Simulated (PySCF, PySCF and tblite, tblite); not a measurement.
# C7H14: conformers and averaged spectra

Aim: find the conformers of C7H14 (`CC1CCCCC1`), weigh them, and average their properties.

Computed with tblite 0.8.0 (tight binding) and PySCF 2.14.0 (DFT, with response routines of our own); each step states its level. Atoms count from 0 throughout.

### Step 1. The molecule as given

21 atoms, charge 0, multiplicity 1; geometry from: MMFF94s geometry.

Bonds of the start (Å): C0–C1 1.51, C0–H7 1.09, C0–H8 1.10, C0–H9 1.10, C1–C2 1.55, C1–C6 1.53, C1–H10 1.10, C2–C3 1.52, C2–H11 1.10, C2–H12 1.10, C3–C4 1.51, C3–H13 1.10, C3–H14 1.09, C4–C5 1.53, C4–H15 1.10, C4–H16 1.10, C5–C6 1.52, C5–H17 1.09, C5–H18 1.11, C6–H19 1.09, C6–H20 1.10.

### Step 2. GFN2-xTB relaxation, conformer 1

Job settings and geometry (Å):

```
{"job": {"xc": "GFN2-xTB", "basis": "xTB", "kind": "relax"}, "charge": 0, "multiplicity": 1}
C     -2.416800    -0.170500    -0.050000
C     -0.969600     0.045900     0.336000
C     -0.165600    -1.271300     0.216800
C      1.300600    -1.064700     0.543400
C      1.927400     0.036400    -0.277900
C      1.143500     1.342600    -0.163900
C     -0.327200     1.154800    -0.504700
H     -2.508600    -0.477300    -1.090200
H     -2.885400    -0.939800     0.577800
H     -3.001800     0.756500     0.080800
H     -0.944500     0.351900     1.396800
H     -0.265300    -1.657500    -0.808400
H     -0.605000    -2.028400     0.887600
H      1.406100    -0.828600     1.614000
H      1.841100    -2.001000     0.389000
H      2.963200     0.198000     0.042300
H      1.959000    -0.267400    -1.334200
H      1.583200     2.092100    -0.825900
H      1.239600     1.730800     0.868000
H     -0.418600     0.911300    -1.561100
H     -0.864200     2.103000    -0.336600
```

Started as:

```bash
> OMP_NUM_THREADS=1 python ens_run.py task.json out
```

The driver reads the study from task.json and runs its stages one after another.

Log:

```text
step      E/eV     max force
  0    -602.77997    0.774
  1    -602.80727    0.189
  2    -602.80978    0.115
  3    -602.81288    0.096
  4    -602.81439    0.095
  5    -602.81660    0.101
  6    -602.81806    0.097
  7    -602.81952    0.105
  8    -602.82070    0.090
  9    -602.82186    0.091
 10    -602.82301    0.093
 11    -602.82424    0.095
 12    -602.82541    0.077
 13    -602.82630    0.067
 14    -602.82679    0.040
 15    -602.82679    0.040
 16    -602.82693    0.037
 17    -602.82723    0.030
 18    -602.82733    0.031
 19    -602.82761    0.032
 20    -602.82776    0.026
 21    -602.82791    0.027
 22    -602.82803    0.023
 23    -602.82815    0.021
 24    -602.82822    0.014
 25    -602.82827    0.015
 26    -602.82831    0.012
 27    -602.82835    0.013
 28    -602.82839    0.013
 29    -602.82843    0.014
 30    -602.82847    0.014
 31    -602.82851    0.013
 32    -602.82854    0.012
 33    -602.82857    0.009
 34    -602.82858    0.007
 35    -602.82859    0.006
 36    -602.82860    0.008
 37    -602.82861    0.007
 38    -602.82861    0.005
 39    -602.82862    0.005
 40    -602.82862    0.004
```

The energy fell by 0.049 eV, and the atoms moved 0.05 Å (root mean square).

GFN2-xTB relaxation, conformer 2:

Job settings and geometry (Å):

```
{"job": {"xc": "GFN2-xTB", "basis": "xTB", "kind": "relax"}, "charge": 0, "multiplicity": 1}
C      1.940500     0.442600     0.553800
C      1.031700    -0.631700    -0.065700
C     -0.035200    -1.104600     0.934400
C     -1.158400    -0.065900     1.119200
C     -1.769100     0.355900    -0.194700
C     -0.712800     0.855900    -1.181700
C      0.406300    -0.167700    -1.380300
H      2.732000     0.731900    -0.141000
H      1.381200     1.348600     0.812900
H      2.407000     0.075800     1.472400
H      1.679800    -1.497800    -0.278200
H      0.402100    -1.348900     1.902000
H     -0.494700    -2.028900     0.562100
H     -1.935000    -0.500800     1.764300
H     -0.770100     0.813500     1.656800
H     -2.304600    -0.489500    -0.636000
H     -2.509200     1.148300    -0.026300
H     -0.286900     1.794200    -0.813300
H     -1.176900     1.080100    -2.139200
H      1.179300     0.244300    -2.033900
H     -0.016100    -1.038300    -1.888400
```

Log:

```text
step      E/eV     max force
  0    -602.72174    0.822
  1    -602.74140    0.219
  2    -602.74469    0.160
  3    -602.74872    0.130
  4    -602.75078    0.144
  5    -602.75305    0.087
  6    -602.75400    0.055
  7    -602.75472    0.055
  8    -602.75541    0.068
  9    -602.75632    0.079
 10    -602.75734    0.077
 11    -602.75848    0.098
 12    -602.75965    0.097
 13    -602.76076    0.090
 14    -602.76162    0.082
 15    -602.76219    0.041
 16    -602.76254    0.034
 17    -602.76254    0.034
 18    -602.76266    0.028
 19    -602.76283    0.019
 20    -602.76287    0.015
 21    -602.76292    0.013
 22    -602.76294    0.011
 23    -602.76296    0.009
 24    -602.76297    0.007
 25    -602.76298    0.007
 26    -602.76299    0.007
 27    -602.76300    0.007
 28    -602.76301    0.006
 29    -602.76301    0.005
 30    -602.76302    0.005
 31    -602.76302    0.005
 32    -602.76303    0.005
 33    -602.76303    0.004
```

Gain 0.041 eV; displacement 0.04 Å root mean square.

### Step 3. DFT optimisation, start 1: PBE0-D3(BJ)/def2-SVP

Job settings and geometry (Å):

```
{"job": {"kind": "geom", "xc": "PBE0", "basis": "def2-SVP", "d3": "d3bj", "grid": 1, "maxiter": 40}, "charge": 0, "multiplicity": 1}
C     -2.422093    -0.162805    -0.032689
C     -0.958461     0.042550     0.347234
C     -0.168634    -1.258113     0.195074
C      1.297257    -1.056159     0.566882
C      1.921334     0.035408    -0.296499
C      1.145064     1.339043    -0.140738
C     -0.320642     1.135052    -0.512110
H     -2.504181    -0.473466    -1.072411
H     -2.876271    -0.930115     0.590490
H     -2.984299     0.759805     0.093892
H     -0.910313     0.355618     1.396802
H     -0.235620    -1.598930    -0.841083
H     -0.607724    -2.031773     0.829237
H      1.368178    -0.768918     1.618875
H      1.845180    -1.992345     0.438771
H      2.965081     0.185799    -0.012322
H      1.900622    -0.275180    -1.343869
H      1.584011     2.113221    -0.774014
H      1.212309     1.677502     0.896102
H     -0.390866     0.849457    -1.564637
H     -0.868850     2.071291    -0.383457
```

Log:

```text
step      E/eV     max force
  0     -7474.34401   0.9075
  1     -7474.39973   0.1869
  2     -7474.40115   0.0079
```

It took 48 s on 1 thread of Intel Xeon Platinum 8259CL at 2.50GHz, shared host; peak memory 0.71 GiB.

The energy fell by 0.057 eV, and the atoms moved 0.03 Å (root mean square).

### Step 4. DFT optimisation, start 2: PBE0-D3(BJ)/def2-SVP

Job settings and geometry (Å):

```
{"job": {"kind": "geom", "xc": "PBE0", "basis": "def2-SVP", "d3": "d3bj", "grid": 1, "maxiter": 40}, "charge": 0, "multiplicity": 1}
C      1.918939     0.454081     0.556494
C      1.034353    -0.631681    -0.053609
C     -0.053044    -1.102633     0.918289
C     -1.141572    -0.053542     1.127868
C     -1.766073     0.342569    -0.205924
C     -0.696648     0.867244    -1.158255
C      0.392842    -0.180286    -1.370182
H      2.703915     0.735659    -0.142466
H      1.348873     1.344676     0.803122
H      2.388270     0.087753     1.467276
H      1.681388    -1.490447    -0.273814
H      0.401203    -1.361829     1.877443
H     -0.513481    -2.008189     0.514557
H     -1.909679    -0.455953     1.792556
H     -0.719831     0.829784     1.610378
H     -2.249120    -0.530751    -0.651284
H     -2.532762     1.104544    -0.048142
H     -0.260867     1.780502    -0.749797
H     -1.148492     1.120622    -2.120128
H      1.163193     0.216458    -2.035477
H     -0.050328    -1.051637    -1.859377
```

Log:

```text
step      E/eV     max force
  0     -7474.27807   0.6860
  1     -7474.32550   0.1526
  2     -7474.32611   0.0081
```

Run time: 48 s. Hardware: 1 thread of Intel Xeon Platinum 8259CL at 2.50GHz, shared host; peak memory 0.73 GiB.

Gain 0.048 eV; displacement 0.02 Å root mean square.

### Step 5. Shieldings, conformer 1: PBE0/pcSseg-1

Job settings and geometry (Å):

```
{"job": {"xc": "PBE0", "basis": "pcSseg-1", "kind": "nmr", "pop": true}, "charge": 0, "multiplicity": 1}
C     -2.431672    -0.162947    -0.031406
C     -0.968659     0.037373     0.333331
C     -0.167459    -1.259195     0.206771
C      1.304044    -1.066274     0.556221
C      1.935483     0.041210    -0.280364
C      1.150689     1.342532    -0.155090
C     -0.320388     1.142275    -0.502133
H     -2.533389    -0.480674    -1.082775
H     -2.901421    -0.936626     0.596275
H     -3.008455     0.767341     0.091736
H     -0.918416     0.353585     1.393844
H     -0.251390    -1.624772    -0.834318
H     -0.615223    -2.040432     0.844108
H      1.390068    -0.804639     1.626634
H      1.855539    -2.011568     0.424304
H      2.986841     0.194904     0.013151
H      1.951316    -0.270850    -1.340752
H      1.592269     2.122383    -0.796945
H      1.229942     1.714437     0.882737
H     -0.410632     0.873381    -1.571760
H     -0.878005     2.085499    -0.374039
```

Log:

```text
coarse grid: 16288 points
cycle   1  E = -274.7181361172  dE =  5.922e-01  |g| = 4.352e-01  |ddm| = 3.848e+00
cycle   2  E = -274.6982661882  dE =  1.987e-02  |g| = 5.307e-01  |ddm| = 8.993e-01
cycle   3  E = -274.7723313871  dE = -7.407e-02  |g| = 4.517e-02  |ddm| = 5.184e-01
cycle   4  E = -274.7726973553  dE = -3.660e-04  |g| = 1.896e-02  |ddm| = 5.872e-02
cycle   5  E = -274.7727760910  dE = -7.874e-05  |g| = 5.001e-03  |ddm| = 1.797e-02
cycle   6  E = -274.7727820061  dE = -5.915e-06  |g| = 4.102e-04  |ddm| = 4.272e-03
final grid: 153664 points
cycle   7  E = -274.8169392503  dE = -4.883e-05  |g| = 8.708e-03  |ddm| = 3.514e-02
cycle   8  E = -274.8169287944  dE =  1.046e-05  |g| = 1.088e-02  |ddm| = 1.755e-02
cycle   9  E = -274.8169593701  dE = -3.058e-05  |g| = 6.662e-04  |ddm| = 9.925e-03
cycle  10  E = -274.8169594619  dE = -9.180e-08  |g| = 2.057e-04  |ddm| = 8.258e-04
cycle  11  E = -274.8169594716  dE = -9.625e-09  |g| = 4.160e-05  |ddm| = 1.673e-04
cycle  12  E = -274.8169594720  dE = -4.111e-10  |g| = 6.358e-06  |ddm| = 4.785e-05
converged SCF energy = -274.8169594720

GIAO shielding tensors (ppm)
atom      isotropic    diamagn.    paramagn.     s11        s22        s33       span
  0 C      159.554     244.985     -85.431    141.884    149.884    186.894     45.010
  1 C      150.036     246.306     -96.269    144.242    146.233    159.634     15.392
  2 C      147.192     247.371    -100.179    137.362    144.673    159.542     22.181
  3 C      155.500     246.006     -90.506    152.100    156.191    158.209      6.109
  4 C      155.948     246.417     -90.468    151.456    156.549    159.840      8.384
  5 C      155.497     246.000     -90.503    152.094    156.178    158.218      6.124
  6 C      147.179     247.382    -100.203    137.383    144.605    159.547     22.164
  7 H       30.640      29.349       1.290     27.047     28.701     36.171      9.124
  8 H       30.237      28.667       1.570     25.914     27.730     37.067     11.153
  9 H       30.238      28.668       1.570     25.914     27.737     37.064     11.150
 10 H       30.265      32.543      -2.277     26.527     29.478     34.791      8.264
 11 H       30.560      31.706      -1.146     26.885     29.781     35.015      8.130
 12 H       29.771      31.164      -1.394     24.826     28.959     35.527     10.701
 13 H       30.090      30.434      -0.344     26.292     28.118     35.861      9.569
 14 H       29.661      29.193       0.468     24.654     27.566     36.763     12.109
 15 H       29.738      28.752       0.986     24.990     27.428     36.796     11.806
 16 H       30.230      30.108       0.121     26.715     27.942     36.032      9.318
 17 H       29.661      29.191       0.470     24.654     27.566     36.762     12.108
 18 H       30.089      30.431      -0.342     26.289     28.117     35.861      9.571
 19 H       30.560      31.709      -1.149     26.884     29.783     35.012      8.127
 20 H       29.772      31.167      -1.395     24.827     28.962     35.526     10.699
```

It took 48 s on 1 thread of Intel Xeon Platinum 8259CL at 2.50GHz, shared host; peak memory 0.95 GiB.

Key values: HOMO -8.28 eV, LUMO 1.50 eV; dipole 0.09 D.

Orbitals, density, ELF and potential are computed afterwards from the orbital file.

Frontier orbitals at PBE0/pcSseg-1, with the share of their density that lies nearest to each atom:

```
orbital  energy (eV)                                                       lies on
   HOMO        -8.28  C1 14 %; C2, C4, C6 about 9 % each; 4 H atoms about 9 % each
   LUMO         1.50            4 H atoms about 9 % each; 4 H atoms about 6 % each
```

ELF in a plane through or near 11 of the atoms.

Ten even steps from '0' (0.00) to '9' (1.00):
```
0000000000000000000000000000
0000000000000000000000000000
0000000000000000000000000000
0000000157510026630000000000
0000000899970189993000000000
0000000899982389992001000000
0000000179757648850179830000
0000000036119683410599961000
0000488458757648633699951000
0004999942751166378226310000
0004999942751166378126310000
0001487558757648733699951000
0000000035338553410599961000
0000000179657648850179830000
0000001899981389993001000000
0000000799970189993000000000
0000000157510026630000000000
0000000000000000000000000000
0000000000000000000000000000
0000000000000000000000000000
```
The map spans 11.2 Å across and 9.5 Å up, centred on the molecule. Atoms in the plane (x, y in Å): C0 (2.4, 0.0), C2 (0.2, -1.3), C3 (-1.2, -1.3), C4 (-1.9, 0.0), C5 (-1.2, 1.3), C6 (0.2, 1.3), H12 (0.7, -2.2), H14 (-1.7, -2.2), H15 (-3.0, 0.0), H17 (-1.7, 2.2), H20 (0.7, 2.2).

log10 of the density (e/Å³) in the same plane.

Values, 10 rows by 14 columns:
```
-4.0 -4.0 -4.0 -4.0 -4.0 -4.0 -4.0 -4.0 -4.0 -4.0 -4.0 -4.0 -4.0 -4.0
-4.0 -4.0 -4.0 -3.5 -2.7 -2.5 -2.8 -2.6 -2.6 -3.2 -4.0 -4.0 -4.0 -4.0
-4.0 -4.0 -3.8 -2.3 -1.0 -0.7 -1.3 -0.9 -0.9 -1.8 -2.8 -3.2 -3.8 -4.0
-4.0 -4.0 -3.0 -1.9 -0.5  0.3  0.0  0.2 -0.2 -1.3 -1.2 -1.5 -2.5 -3.9
-4.0 -3.2 -1.9 -0.9 -0.3  0.2  0.0  0.2 -0.1 -0.5  0.0 -0.7 -2.0 -3.5
-4.0 -2.9 -1.5  0.0  0.2  0.1 -0.7 -0.2  0.2  0.1  0.6 -0.7 -2.0 -3.4
-4.0 -3.6 -2.5 -1.6 -0.5  0.9  0.2  2.0 -0.3 -1.1 -0.5 -1.0 -2.2 -3.7
-4.0 -4.0 -3.6 -2.1 -0.5  0.0 -0.7 -0.3 -0.3 -1.5 -2.1 -2.5 -3.2 -4.0
-4.0 -4.0 -4.0 -3.0 -1.9 -1.7 -2.2 -1.8 -1.8 -2.5 -3.5 -4.0 -4.0 -4.0
-4.0 -4.0 -4.0 -4.0 -3.7 -3.6 -3.8 -3.7 -3.7 -4.0 -4.0 -4.0 -4.0 -4.0
```
The map spans 11.2 Å across and 9.5 Å up, centred on the molecule. Atoms in the plane (x, y in Å): C0 (2.4, 0.0), C2 (0.2, -1.3), C3 (-1.2, -1.3), C4 (-1.9, 0.0), C5 (-1.2, 1.3), C6 (0.2, 1.3), H12 (0.7, -2.2), H14 (-1.7, -2.2), H15 (-3.0, 0.0), H17 (-1.7, 2.2), H20 (0.7, 2.2).

On the surface of density 0.002 e/bohr³ the electrostatic potential runs from -0.10 to 0.43 V.

### Step 6. Single-point energy, conformer 1: PBE0/def2-TZVP

Changed since step 5:

```diff
@@ -1,2 +1,2 @@
-{"job": {"xc": "PBE0", "basis": "pcSseg-1", "kind": "nmr", "pop": true}, "charge": 0, "multiplicity": 1}
+{"job": {"xc": "PBE0", "basis": "def2-TZVP", "kind": "sp"}, "charge": 0, "multiplicity": 1}
 C     -2.431672    -0.162947    -0.031406
```

Log:

```text
coarse grid: 16288 points
cycle   1  E = -274.9040884007  dE =  5.793e-01  |g| = 4.651e-01  |ddm| = 3.079e+00
cycle   2  E = -274.8758905971  dE =  2.820e-02  |g| = 5.817e-01  |ddm| = 9.761e-01
cycle   3  E = -274.9639316054  dE = -8.804e-02  |g| = 5.430e-02  |ddm| = 5.992e-01
cycle   4  E = -274.9644656085  dE = -5.340e-04  |g| = 2.553e-02  |ddm| = 6.172e-02
cycle   5  E = -274.9646104141  dE = -1.448e-04  |g| = 5.650e-03  |ddm| = 1.962e-02
cycle   6  E = -274.9646177914  dE = -7.377e-06  |g| = 5.767e-04  |ddm| = 4.526e-03
final grid: 153664 points
cycle   7  E = -274.9469499155  dE = -1.060e-04  |g| = 8.942e-03  |ddm| = 1.115e-01
cycle   8  E = -274.9469388658  dE =  1.105e-05  |g| = 1.105e-02  |ddm| = 1.942e-02
cycle   9  E = -274.9469700687  dE = -3.120e-05  |g| = 8.759e-04  |ddm| = 9.703e-03
cycle  10  E = -274.9469702310  dE = -1.623e-07  |g| = 2.958e-04  |ddm| = 1.080e-03
cycle  11  E = -274.9469702503  dE = -1.929e-08  |g| = 6.887e-05  |ddm| = 2.383e-04
cycle  12  E = -274.9469702514  dE = -1.108e-09  |g| = 9.444e-06  |ddm| = 7.330e-05
cycle  13  E = -274.9469702514  dE = -1.819e-11  |g| = 4.007e-06  |ddm| = 1.238e-05
converged SCF energy = -274.9469702514
```

Wall time 42 s (1 thread of Intel Xeon Platinum 8259CL at 2.50GHz, shared host); peak memory 1.1 GiB.

In short: HOMO -8.20 eV, LUMO 1.18 eV; dipole 0.12 D.

### Step 7. Shieldings, conformer 2: PBE0/pcSseg-1

Job settings and geometry (Å):

```
{"job": {"xc": "PBE0", "basis": "pcSseg-1", "kind": "nmr", "pop": false}, "charge": 0, "multiplicity": 1}
C      1.928730     0.452450     0.558030
C      1.038625    -0.627518    -0.051047
C     -0.049342    -1.103676     0.920433
C     -1.151698    -0.068204     1.128385
C     -1.768067     0.359103    -0.200053
C     -0.703867     0.859193    -1.171741
C      0.396476    -0.180072    -1.370870
H      2.726289     0.747185    -0.142173
H      1.367561     1.363950     0.815868
H      2.409398     0.092556     1.481379
H      1.687582    -1.492712    -0.273582
H      0.404592    -1.381821     1.886543
H     -0.503721    -2.025742     0.515285
H     -1.927074    -0.473988     1.798605
H     -0.740921     0.818832     1.642153
H     -2.287292    -0.506854    -0.650312
H     -2.537737     1.131491    -0.038415
H     -0.268604     1.797486    -0.784913
H     -1.159920     1.114620    -2.142247
H      1.171112     0.205813    -2.054805
H     -0.041045    -1.065146    -1.866994
```

Log:

```text
coarse grid: 16288 points
cycle   1  E = -274.7128696488  dE =  5.835e-01  |g| = 4.396e-01  |ddm| = 3.836e+00
cycle   2  E = -274.6886059614  dE =  2.426e-02  |g| = 5.518e-01  |ddm| = 9.094e-01
cycle   3  E = -274.7677140400  dE = -7.911e-02  |g| = 4.708e-02  |ddm| = 5.316e-01
cycle   4  E = -274.7681318419  dE = -4.178e-04  |g| = 1.581e-02  |ddm| = 5.841e-02
cycle   5  E = -274.7681824031  dE = -5.056e-05  |g| = 5.821e-03  |ddm| = 1.627e-02
cycle   6  E = -274.7681903722  dE = -7.969e-06  |g| = 4.990e-04  |ddm| = 4.905e-03
final grid: 153664 points
cycle   7  E = -274.8138772457  dE = -7.162e-05  |g| = 9.669e-03  |ddm| = 4.337e-02
cycle   8  E = -274.8138630023  dE =  1.424e-05  |g| = 1.232e-02  |ddm| = 1.939e-02
cycle   9  E = -274.8139018063  dE = -3.880e-05  |g| = 7.913e-04  |ddm| = 1.111e-02
cycle  10  E = -274.8139019358  dE = -1.295e-07  |g| = 2.012e-04  |ddm| = 1.013e-03
cycle  11  E = -274.8139019442  dE = -8.373e-09  |g| = 7.148e-05  |ddm| = 1.913e-04
cycle  12  E = -274.8139019454  dE = -1.203e-09  |g| = 8.435e-06  |ddm| = 6.986e-05
cycle  13  E = -274.8139019454  dE = -1.887e-11  |g| = 1.893e-06  |ddm| = 1.436e-05
converged SCF energy = -274.8139019454

GIAO shielding tensors (ppm)
atom      isotropic    diamagn.    paramagn.     s11        s22        s33       span
  0 C      165.763     246.958     -81.194    141.665    169.696    185.929     44.265
  1 C      154.980     245.089     -90.110    153.080    153.551    158.309      5.229
  2 C      150.321     246.363     -96.041    142.784    149.277    158.903     16.119
  3 C      161.734     246.223     -84.489    153.549    160.517    171.137     17.588
  4 C      155.030     246.113     -91.083    150.998    156.315    157.777      6.779
  5 C      161.733     246.215     -84.481    153.553    160.531    171.116     17.563
  6 C      150.333     246.360     -96.027    142.841    149.261    158.897     16.056
  7 H       30.480      29.357       1.122     26.076     27.918     37.446     11.370
  8 H       29.752      30.428      -0.676     25.595     30.006     33.656      8.061
  9 H       30.481      29.361       1.121     26.077     27.922     37.445     11.368
 10 H       29.641      31.372      -1.731     25.640     27.101     36.183     10.543
 11 H       29.916      30.640      -0.723     25.631     28.043     36.075     10.444
 12 H       29.843      30.947      -1.103     26.030     27.861     35.638      9.609
 13 H       29.995      29.225       0.770     24.933     27.685     37.366     12.434
 14 H       29.825      30.547      -0.722     26.262     28.602     34.612      8.350
 15 H       30.144      29.972       0.172     26.303     28.114     36.015      9.712
 16 H       29.705      28.941       0.764     25.020     27.417     36.679     11.660
 17 H       29.826      30.543      -0.718     26.264     28.600     34.614      8.350
 18 H       29.995      29.223       0.771     24.933     27.684     37.367     12.433
 19 H       29.915      30.634      -0.719     25.628     28.041     36.077     10.449
 20 H       29.844      30.946      -1.102     26.032     27.862     35.637      9.605
```

Wall time 39 s (1 thread of Intel Xeon Platinum 8259CL at 2.50GHz, shared host); peak memory 0.97 GiB.

This run: HOMO -8.26 eV, LUMO 1.31 eV; dipole 0.04 D.

### Step 8. Single-point energy, conformer 2: PBE0/def2-TZVP

Changed since step 7:

```diff
@@ -1,2 +1,2 @@
-{"job": {"xc": "PBE0", "basis": "pcSseg-1", "kind": "nmr", "pop": false}, "charge": 0, "multiplicity": 1}
+{"job": {"xc": "PBE0", "basis": "def2-TZVP", "kind": "sp"}, "charge": 0, "multiplicity": 1}
 C      1.928730     0.452450     0.558030
```

Log:

```text
coarse grid: 16288 points
cycle   1  E = -274.8973133198  dE =  5.712e-01  |g| = 4.696e-01  |ddm| = 3.097e+00
cycle   2  E = -274.8635617396  dE =  3.375e-02  |g| = 6.054e-01  |ddm| = 1.001e+00
cycle   3  E = -274.9578029720  dE = -9.424e-02  |g| = 5.666e-02  |ddm| = 6.174e-01
cycle   4  E = -274.9584282517  dE = -6.253e-04  |g| = 2.177e-02  |ddm| = 6.419e-02
cycle   5  E = -274.9585288747  dE = -1.006e-04  |g| = 6.532e-03  |ddm| = 1.866e-02
cycle   6  E = -274.9585386831  dE = -9.808e-06  |g| = 6.817e-04  |ddm| = 4.830e-03
final grid: 153664 points
cycle   7  E = -274.9435295677  dE = -1.437e-04  |g| = 9.748e-03  |ddm| = 1.953e-01
cycle   8  E = -274.9435169135  dE =  1.265e-05  |g| = 1.199e-02  |ddm| = 2.590e-02
cycle   9  E = -274.9435530962  dE = -3.618e-05  |g| = 1.158e-03  |ddm| = 1.055e-02
cycle  10  E = -274.9435533956  dE = -2.994e-07  |g| = 2.933e-04  |ddm| = 1.836e-03
cycle  11  E = -274.9435534131  dE = -1.742e-08  |g| = 1.106e-04  |ddm| = 3.707e-04
cycle  12  E = -274.9435534159  dE = -2.807e-09  |g| = 1.356e-05  |ddm| = 1.213e-04
cycle  13  E = -274.9435534159  dE = -4.752e-11  |g| = 3.644e-06  |ddm| = 2.663e-05
converged SCF energy = -274.9435534159
```

Wall time 39 s (1 thread of Intel Xeon Platinum 8259CL at 2.50GHz, shared host); peak memory 1.1 GiB.

In short: HOMO -8.20 eV, LUMO 1.02 eV; dipole 0.07 D.

[end of part 1 of 4]
